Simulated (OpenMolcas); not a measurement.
**Ho³⁺ among point charges: CASSCF levels and susceptibility**

How does a field of 12 point charges split the states of Ho³⁺, and what χT follows?

Program: OpenMolcas 26.06. Level of theory: state-averaged CASSCF, spin-orbit coupling by RASSI with atomic mean-field integrals. These are calculated values, not measurements, unless marked.

## Step 1: The system

| Property | Result |
| --- | --- |
| Species | Ho³⁺ (holmium, Z = 67, 64 electrons) |
| Basis | ANO-RCC-VDZP [7s6p4d2f1g], 68 functions |
| Scalar Hamiltonian | DKH2, point nucleus |
| Inactive shells | 1s 2s 2p 3s 3p 3d 4s 4p 4d 5s 5p |
| Active space | 10 electrons in 7 orbitals (4f) |
| Some configurations of this space | 4f10 |
| Orbitals | optimised for the highest spin of each parity, averaged over all roots |

The outer shells:

4f10
```
4f [↑↓][↑↓][↑↓][↑ ][↑ ][↑ ][↑ ]
```

The ion sits among 12 point charges of -1 e arranged as a cuboctahedron (Oh), 2.39 Å from the ion.

The work runs as a chain of OpenMolcas steps in one folder; each step below is one input file. Labels, J, g values, rates, χT and fits are worked out afterwards by a script from the matrices that RASSI stores. The input lists half of the charges; inversion (Group=XYZ) makes the rest.

## Step 2: GATEWAY and SEWARD: basis and integrals

File a.inp:

```
&GATEWAY
Coord
1

Ho 0.0 0.0 0.0
Basis=ANO-RCC-VDZP
Group=XYZ
NoMove
AngMom=0.0 0.0 0.0
AMFI
XField
6 Angstrom 0
1.689985 1.689985 0.000000 -1.000000
1.689985 -1.689985 0.000000 -1.000000
0.000000 1.689985 1.689985 -1.000000
0.000000 1.689985 -1.689985 -1.000000
1.689985 0.000000 1.689985 -1.000000
1.689985 0.000000 -1.689985 -1.000000
&SEWARD
```

The run is started by

```
$ OMP_NUM_THREADS=1 MOLCAS_MEM=2252 MOLCAS_PROJECT=a pymolcas a.inp > a.log
```

The program printed:

```text
Basis set label: HO.ANO-RCC...7S6P4D2F1G.

      Electronic valence basis set:
      ------------------
      Associated Effective Charge  67.000000 au
      Associated Actual Charge     67.000000 au
      Nuclear Model: Point charge

      Shell  nPrim  nBasis  Cartesian Spherical Contaminant
         s      25       7        X
         p      22       6        X
         d      15       4                 X
         f      11       2                 X
         g       4       1                 X
                  Relativistic Douglas-Kroll-Hess integrals:
                    - DKH order of Hamiltonian: 2
                    - DKH order of Properties : 0
                  Atomic mean-field integrals
```

## Step 3: Reference wave functions, quintets of even parity, 35 roots

File a.inp:

```
&RASSCF
FileOrb=start.orb
Symmetry=1
Spin=5
nActEl=10 0 0
Inactive=15 12
Ras2=0 7
CIRoot=35 35 1
SDav=35
CIMx=300
Iter=120 100
PrWF=0.3
OrbListing=Nothing
MaxOrb=0
>>> COPY $Project.JobIph JOB001
```

start.orb holds the contracted functions of the basis, ordered by shell, or the orbitals of the step before.

The program printed, shortened:

```text
[...]
      Number of active orbitals                  7
[...]
      Spin quantum number                      2.0
[...]
      Active orbitals                            0   7
[...]
      Number of CSFs                            35
      Number of root(s) required                35
[...]
      Convergence after 27 iterations
[...]
      Natural orbitals and occupation numbers for root  1
      sym 2:   1.845530   1.769452   1.022543   1.212216   1.832531   1.153906   1.163822
      Natural orbitals and occupation numbers for root  2
      sym 2:   1.199727   1.719603   1.278088   1.856729   1.767595   1.037112   1.141145
      Natural orbitals and occupation numbers for root  3
      sym 2:   1.765462   1.720504   1.041823   1.852530   1.281406   1.141134   1.197141
::    RASSCF root number  1 Total energy: -12611.53497229
::    RASSCF root number  2 Total energy: -12611.53497229
::    RASSCF root number  3 Total energy: -12611.53497229
[...]
::    RASSCF root number 27 Total energy: -12611.40715930
::    RASSCF root number 28 Total energy: -12611.40704101
::    RASSCF root number 29 Total energy: -12611.40704101
::    RASSCF root number 30 Total energy: -12611.40704101
```

## Step 4: CASSCF: triplets of even parity, 162 roots

File a.inp:

```
&RASSCF
FileOrb=start.orb
Symmetry=1
Spin=3
nActEl=10 0 0
Inactive=15 12
Ras2=0 7
CIRoot=162 162 1
SDav=210
CIMx=300
Iter=120 100
PrWF=0.3
OrbListing=Nothing
MaxOrb=0
CIOnly
>>> COPY $Project.JobIph JOB002
```

The run is started by

```
$ OMP_NUM_THREADS=1 MOLCAS_MEM=2252 MOLCAS_PROJECT=a pymolcas a.inp > a.log
```

The program printed, shortened:

```text
[...]
      Number of active orbitals                  7
[...]
      Spin quantum number                      1.0
[...]
      Active orbitals                            0   7
[...]
      Number of CSFs                           210
      Number of root(s) required               162
[...]
      Natural orbitals and occupation numbers for root  1
      sym 2:   1.444449   1.444449   1.401374   1.462533   1.444449   1.401374   1.401374
      Natural orbitals and occupation numbers for root  2
      sym 2:   1.455885   1.406122   1.400104   1.469548   1.444586   1.410135   1.413619
      Natural orbitals and occupation numbers for root  3
      sym 2:   1.449428   1.476250   1.406564   1.409456   1.406126   1.410787   1.441389
::    RASSCF root number  1 Total energy: -12611.43821757
::    RASSCF root number  2 Total energy: -12611.43819454
::    RASSCF root number  3 Total energy: -12611.43819454
[...]
::    RASSCF root number 27 Total energy: -12611.40125073
::    RASSCF root number 28 Total energy: -12611.40115840
::    RASSCF root number 29 Total energy: -12611.40115840
::    RASSCF root number 30 Total energy: -12611.40115840
```

CIOnly: the orbitals of an earlier block are kept, and only the CI is solved.

## Step 5: CASSCF: singlets of even parity, 162 roots

File a.inp:

```
&RASSCF
FileOrb=start.orb
Symmetry=1
Spin=1
nActEl=10 0 0
Inactive=15 12
Ras2=0 7
CIRoot=162 162 1
SDav=196
CIMx=300
Iter=120 100
PrWF=0.3
OrbListing=Nothing
MaxOrb=0
CIOnly
>>> COPY $Project.JobIph JOB003
```

The program printed, shortened:

```text
[...]
      Number of active orbitals                  7
[...]
      Spin quantum number                      0.0
[...]
      Active orbitals                            0   7
[...]
      Number of CSFs                           196
      Number of root(s) required               162
[...]
      Natural orbitals and occupation numbers for root  1
      sym 2:   1.721038   1.579918   1.217418   1.708995   1.368069   1.126503   1.278059
      Natural orbitals and occupation numbers for root  2
      sym 2:   1.391636   1.197187   1.136605   1.708995   1.744584   1.288180   1.532813
      Natural orbitals and occupation numbers for root  3
      sym 2:   1.801937   1.702819   1.169058   1.420937   1.426747   1.167852   1.310651
::    RASSCF root number  1 Total energy: -12611.37944573
::    RASSCF root number  2 Total energy: -12611.37944573
::    RASSCF root number  3 Total energy: -12611.37942921
[...]
::    RASSCF root number 27 Total energy: -12611.34808953
::    RASSCF root number 28 Total energy: -12611.34786370
::    RASSCF root number 29 Total energy: -12611.34786370
::    RASSCF root number 30 Total energy: -12611.34786370
```

CIOnly: the orbitals of an earlier block are kept, and only the CI is solved.

## Step 6: State interaction with spin-orbit coupling

File a.inp:

```
&RASSI
NrOfJobIphs=3 30 106 31
1 2 3 4 5 6 7 8 9 10 11 12 13 14 15 16 17 18 19 20 21 22 23 24 25 26 27
28 29 30
1 2 3 4 5 6 7 8 9 10 11 12 13 14 15 16 17 18 19 20 21 22 23 24 25 26 27
28 29 30 31 32 33 34 35 36 37 38 39 40 41 42 43 44 45 46 47 48 49 50 51
52 53 54 55 56 57 58 59 60 61 62 63 64 65 66 67 68 69 70 71 72 73 74 75
76 77 78 79 80 81 82 83 84 85 86 87 88 89 90 91 92 93 94 95 96 97 98 99
100 101 102 103 104 105 106
1 2 3 4 5 6 7 8 9 10 11 12 13 14 15 16 17 18 19 20 21 22 23 24 25 26 27
28 29 30 31
IphNames
JOB001
JOB002
JOB003
EJob
SpinOrbit
DIPRint=1.0
SOCoupling=1000.0
Subsets=2
Property=9
'ANGMOM' 1 'ANGMOM' 2 'ANGMOM' 3 'MLTPL  1' 1 'MLTPL  1' 2 'MLTPL  1' 3
'AMFI' 1 'AMFI' 2 'AMFI' 3
SOProperty=3
'ANGMOM' 1 'ANGMOM' 2 'ANGMOM' 3
```

The run is started by

```
$ OMP_NUM_THREADS=1 MOLCAS_MEM=2252 MOLCAS_PROJECT=a pymolcas a.inp > a.log
```

The program printed:

```text
SPIN-FREE ENERGIES:
  (Shifted by EMIN (a.u.) =     -12611.5349722864)

 SF State       Relative EMIN(au)   Rel lowest level(eV)    D:o, cm**(-1)      L_eff

     1             0.0000000000        0.0000000000              0.0000         6.0
     2             0.0000000000        0.0000000000              0.0000         6.0
     3             0.0000000000        0.0000000000              0.0000         6.0
     4             0.0002417946        0.0065795659             53.0678         6.0
     5             0.0002641390        0.0071875874             57.9718         6.0
     6             0.0002641390        0.0071875874             57.9718         6.0
     7             0.0002641390        0.0071875874             57.9718         6.0
     8             0.0004045186        0.0110075120             88.7816         6.0
     9             0.0004045186        0.0110075120             88.7816         6.0
    10             0.0006992283        0.0190269719            153.4629         6.0
    11             0.0006992283        0.0190269719            153.4629         6.0
    12             0.0006992283        0.0190269719            153.4629         6.0
    13             0.0009668476        0.0263092626            212.1985         6.0
    14             0.0811904914        2.2093058198          17819.2532         3.0
    15             0.0811904914        2.2093058198          17819.2532         3.0
    16             0.0811904914        2.2093058198          17819.2532         3.0
    17             0.0812408309        2.2106756279          17830.3014         3.0
    18             0.0813494266        2.2136306688          17854.1354         0.0
    19             0.0815480627        2.2190358308          17897.7310         3.0
    20             0.0815480627        2.2190358308          17897.7310         3.0
    21             0.0815480627        2.2190358308          17897.7310         3.0
    31             0.0967547156        2.6328299364          21235.2055         7.0
    32             0.0967777491        2.6334567107          21240.2608         7.0
    33             0.0967777491        2.6334567107          21240.2608         7.0
    34             0.0967777491        2.6334567107          21240.2608         7.0
    35             0.0967946501        2.6339166099          21243.9701         7.0
    36             0.0967946501        2.6339166099          21243.9701         7.0
    37             0.0967946501        2.6339166099          21243.9701         7.0
    38             0.0968182595        2.6345590556          21249.1518         7.0
    39             0.0968182595        2.6345590556          21249.1518         7.0
    40             0.0968383153        2.6351048008          21253.5536         7.0
    41             0.0968383153        2.6351048008          21253.5536         7.0
    42             0.0968383153        2.6351048008          21253.5536         7.0
    43             0.0968908179        2.6365334690          21265.0765         7.0
    44             0.0968908179        2.6365334690          21265.0765         7.0
    45             0.0968908179        2.6365334690          21265.0765         7.0
    46             0.1235559900        3.3621297670          27117.4054         5.0
    47             0.1235559900        3.3621297670          27117.4054         5.0
    48             0.1235563290        3.3621389911          27117.4798         5.0
    49             0.1235563290        3.3621389911          27117.4798         5.0
Eigenvalues of complex Hamiltonian:
   -----------------------------------
  (Shifted by EMIN (a.u.) =     -12611.5349722864)

 SO State       Relative EMIN(au)   Rel lowest level(eV)    D:o, cm**(-1)     J-value

     1            -0.0367776246        0.0000000000              0.0000         6.7
     2            -0.0367776246        0.0000000000              0.0000         6.4
     3            -0.0367776246        0.0000000000              0.0000         6.2
     4            -0.0366881669        0.0024342692             19.6337         7.1
     5            -0.0366881669        0.0024342692             19.6337         5.7
     6            -0.0365892478        0.0051259947             41.3439         6.5
     7            -0.0365892478        0.0051259947             41.3439         6.4
     8            -0.0365892478        0.0051259946             41.3439         6.4
     9            -0.0365826934        0.0053043494             42.7825         6.5
    10            -0.0365826934        0.0053043494             42.7825         6.5
    11            -0.0365826934        0.0053043493             42.7825         6.3
    12            -0.0364200994        0.0097287576             78.4677         6.4
    13            -0.0362709318        0.0137878131            111.2062         7.2
    14            -0.0362709318        0.0137878131            111.2062         6.9
    15            -0.0362709318        0.0137878131            111.2062         5.2
    16            -0.0362457316        0.0144735473            116.7370         7.2
    17            -0.0362457316        0.0144735473            116.7370         5.6
    18            -0.0129565483        0.6482045095           5228.1220         5.4
    19            -0.0129565483        0.6482045095           5228.1220         5.6
    20            -0.0129565483        0.6482045096           5228.1220         5.9
    21            -0.0129301005        0.6489241900           5233.9266         5.6
    22            -0.0129295333        0.6489396255           5234.0511         5.9
    23            -0.0129295333        0.6489396256           5234.0511         4.7
    24            -0.0129295333        0.6489396255           5234.0511         6.2
    25            -0.0129290332        0.6489532331           5234.1608         5.4
    26            -0.0129290332        0.6489532331           5234.1608         5.8
    27            -0.0128039604        0.6523566358           5261.6111         6.2
    28            -0.0128039604        0.6523566358           5261.6111         5.0
    29            -0.0128039604        0.6523566358           5261.6111         5.7
    30            -0.0127924263        0.6526704953           5264.1426         6.7
    31            -0.0127924263        0.6526704953           5264.1426         5.0
    32            -0.0127924263        0.6526704953           5264.1426         5.0
    33             0.0041897483        1.1147790078           8991.2991         4.8
    34             0.0042069014        1.1152457677           8995.0637         4.9
    35             0.0042069014        1.1152457677           8995.0637         4.9
    36             0.0042069014        1.1152457678           8995.0637         4.7
    37             0.0042215613        1.1156446837           8998.2812         4.8
    38             0.0042215613        1.1156446838           8998.2812         4.9
    39             0.0042215613        1.1156446837           8998.2812         4.8
    40             0.0042326359        1.1159460389           9000.7118         4.8
    41             0.0043349984        1.1187314662           9023.1778         3.9
Weights of the five most important spin-orbit-free states for each spin-orbit state.

 SO State  Total energy (au)           Spin-free states, spin, and weights
 -------------------------------------------------------------------------------------------------------
    1        -0.036778       3 2.0  0.2283    1 2.0  0.2061    2 2.0  0.2007    7 2.0  0.1068    9 2.0  0.0887
    2        -0.036778       3 2.0  0.2269    1 2.0  0.2232    2 2.0  0.1849    5 2.0  0.0893    8 2.0  0.0591
    3        -0.036778       2 2.0  0.2495    1 2.0  0.2057    3 2.0  0.1798    6 2.0  0.1094    8 2.0  0.0844
    4        -0.036688       4 2.0  0.2039    5 2.0  0.1820    1 2.0  0.1697    6 2.0  0.1434    9 2.0  0.0605
    5        -0.036688       7 2.0  0.2087    4 2.0  0.2039    3 2.0  0.1340    2 2.0  0.1249    6 2.0  0.0900
    6        -0.036589       4 2.0  0.2288    6 2.0  0.1748    5 2.0  0.1736    7 2.0  0.1200    1 2.0  0.0767
    7        -0.036589       4 2.0  0.2288    7 2.0  0.1781    6 2.0  0.1509    5 2.0  0.1394   12 2.0  0.0587
    8        -0.036589       4 2.0  0.2288    7 2.0  0.1702    5 2.0  0.1555    6 2.0  0.1427   12 2.0  0.0581
    9        -0.036583       9 2.0  0.1316    3 2.0  0.1238    2 2.0  0.1065    5 2.0  0.1062    6 2.0  0.1025
   10        -0.036583       9 2.0  0.1218    3 2.0  0.1155    2 2.0  0.1100    6 2.0  0.1033    5 2.0  0.0978
   11        -0.036583       1 2.0  0.1770    8 2.0  0.1626    7 2.0  0.1390   11 2.0  0.0949   12 2.0  0.0875
   12        -0.036420       9 2.0  0.2403    8 2.0  0.2403   10 2.0  0.1271   11 2.0  0.1271   12 2.0  0.1271
```

Time for these steps: 51 s (1 thread of Intel Xeon 6975P-C (Granite Rapids), shared host).

Spin-free states, with their symmetry labels:

```csv
state,degeneracy,E (cm-1),free-ion L (%)
5T2,3,0,I (100)
5A1,1,53,I (100)
5T1,3,58,I (100)
5E,2,89,I (100)
5T2,3,153,I (100)
5A2,1,212,I (100)
5T2,3,17819,F (100)
5A2,1,17830,F (100)
5A1,1,17854,S (100)
5T1,3,17898,F (100)
3A2,1,21235,K (100)
3T2,3,21240,K (100)
3T1,3,21244,K (100)
3E,2,21249,K (100)
3T1,3,21254,K (100)
3T2,3,21265,K (100)
triplet,5,27117,H (100)
3T1,3,27172,H (100)
3T2,3,27189,H (100)
5A1,1,27851,G (100)
5T1,3,27968,G (100)
5E,2,28052,G (100)
5T2,3,28078,G (100)
3A1,1,29348,G (99)
```

With spin-orbit coupling:

```json
{"E (cm-1)": "0.0", "Degeneracy": "3", "Label": "T2", "2S+1": "5", "J": "8.00", "abs mJ (%)": "7 (33)"}
{"E (cm-1)": "19.6", "Degeneracy": "2", "Label": "E", "2S+1": "5", "J": "8.00", "abs mJ (%)": "6 (48)"}
{"E (cm-1)": "41.3", "Degeneracy": "3", "Label": "T2", "2S+1": "5", "J": "8.00", "abs mJ (%)": "5 (57)"}
{"E (cm-1)": "42.8", "Degeneracy": "3", "Label": "T1", "2S+1": "5", "J": "8.00", "abs mJ (%)": "1 (26)"}
{"E (cm-1)": "78.5", "Degeneracy": "1", "Label": "A1", "2S+1": "5", "J": "8.00", "abs mJ (%)": "0 (52)"}
{"E (cm-1)": "111.2", "Degeneracy": "3", "Label": "T1", "2S+1": "5", "J": "8.00", "abs mJ (%)": "3 (36)"}
{"E (cm-1)": "116.7", "Degeneracy": "2", "Label": "E", "2S+1": "5", "J": "8.00", "abs mJ (%)": "2 (48)"}
{"E (cm-1)": "5228", "Degeneracy": "3", "Label": "T1", "2S+1": "5", "J": "7.00", "abs mJ (%)": "5 (55)"}
{"E (cm-1)": "5234", "Degeneracy": "1", "Label": "A2", "2S+1": "5", "J": "7.00", "abs mJ (%)": "2 (54)"}
{"E (cm-1)": "5234", "Degeneracy": "3", "Label": "T2", "2S+1": "5", "J": "7.00", "abs mJ (%)": "3 (42)"}
{"E (cm-1)": "5234", "Degeneracy": "2", "Label": "E", "2S+1": "5", "J": "7.00", "abs mJ (%)": "4 (50)"}
{"E (cm-1)": "5262", "Degeneracy": "3", "Label": "T1", "2S+1": "5", "J": "7.00", "abs mJ (%)": "7 (34)"}
{"E (cm-1)": "5264", "Degeneracy": "3", "Label": "T2", "2S+1": "5", "J": "7.00", "abs mJ (%)": "2 (33)"}
{"E (cm-1)": "8991", "Degeneracy": "1", "Label": "A1", "2S+1": "5", "J": "6.00", "abs mJ (%)": "4 (87)"}
{"E (cm-1)": "8995", "Degeneracy": "3", "Label": "T1", "2S+1": "5", "J": "6.00", "abs mJ (%)": "4 (33)"}
{"E (cm-1)": "8998", "Degeneracy": "3", "Label": "T2", "2S+1": "5", "J": "6.00", "abs mJ (%)": "3 (35)"}
{"E (cm-1)": "9001", "Degeneracy": "1", "Label": "A2", "2S+1": "5", "J": "6.00", "abs mJ (%)": "2 (69)"}
{"E (cm-1)": "9023", "Degeneracy": "3", "Label": "T2", "2S+1": "5", "J": "6.00", "abs mJ (%)": "1 (49)"}
{"E (cm-1)": "9024", "Degeneracy": "2", "Label": "E", "2S+1": "5", "J": "6.00", "abs mJ (%)": "0 (44)"}
{"E (cm-1)": "11784", "Degeneracy": "3", "Label": "T1", "2S+1": "5", "J": "5.00", "abs mJ (%)": "3 (60)"}
{"E (cm-1)": "11791", "Degeneracy": "2", "Label": "E", "2S+1": "5", "J": "5.00", "abs mJ (%)": "2 (50)"}
{"E (cm-1)": "11794", "Degeneracy": "3", "Label": "T2", "2S+1": "5", "J": "5.00", "abs mJ (%)": "2 (33)"}
{"E (cm-1)": "11816", "Degeneracy": "3", "Label": "T1", "2S+1": "5", "J": "5.00", "abs mJ (%)": "5 (33)"}
{"E (cm-1)": "13947", "Degeneracy": "3", "Label": "T2", "2S+1": "5", "J": "4.00", "abs mJ (%)": "3 (58)"}
```

The table of states holds 24 of 70 computed; the rest, higher up, is left out.

Powder χT (cm³ K/mol): 7.96 at 2 K, 8.96 at 5 K, 10.33 at 10 K, 11.96 at 20 K, 13.35 at 50 K, 13.74 at 100 K, 13.84 at 150 K, 13.88 at 200 K, 13.90 at 250 K, 13.91 at 300 K.

Stevens parameters of the J = 8 multiplet, 117 cm⁻¹ wide (cm⁻¹): B40 = 1.318e-03, B44 = 6.588e-03, B60 = 8.841e-06, B64 = -1.857e-04.

## Step 7: What came out

| quantity | value |
| --- | --- |
| method | CASSCF |
| spin-free ground state | 5T2, 3-fold in its orbital part |
| first state of the same spin within the active space | 5A1 at 53.1 cm⁻¹ |
| lowest level | 3-fold T2 |
| next level | 19.6 cm⁻¹ |
| χT at 300 K | 13.91 cm³ K/mol |
| effective moment at 300 K | 10.55 μB |

The spin-free ground state (5T2) comes to 100 % from free-ion I terms and keeps the highest spin of the shell. The triplets, singlets rest on orbitals optimised for another spin in at least one step, which raises them against the optimised states. Not all states of the active space went into the spin-orbit step. High states of lower spin are left out of the spin-orbit mixing, and CASSCF puts spin-flip levels too high. This is an electrostatic model: the charges have no orbitals.
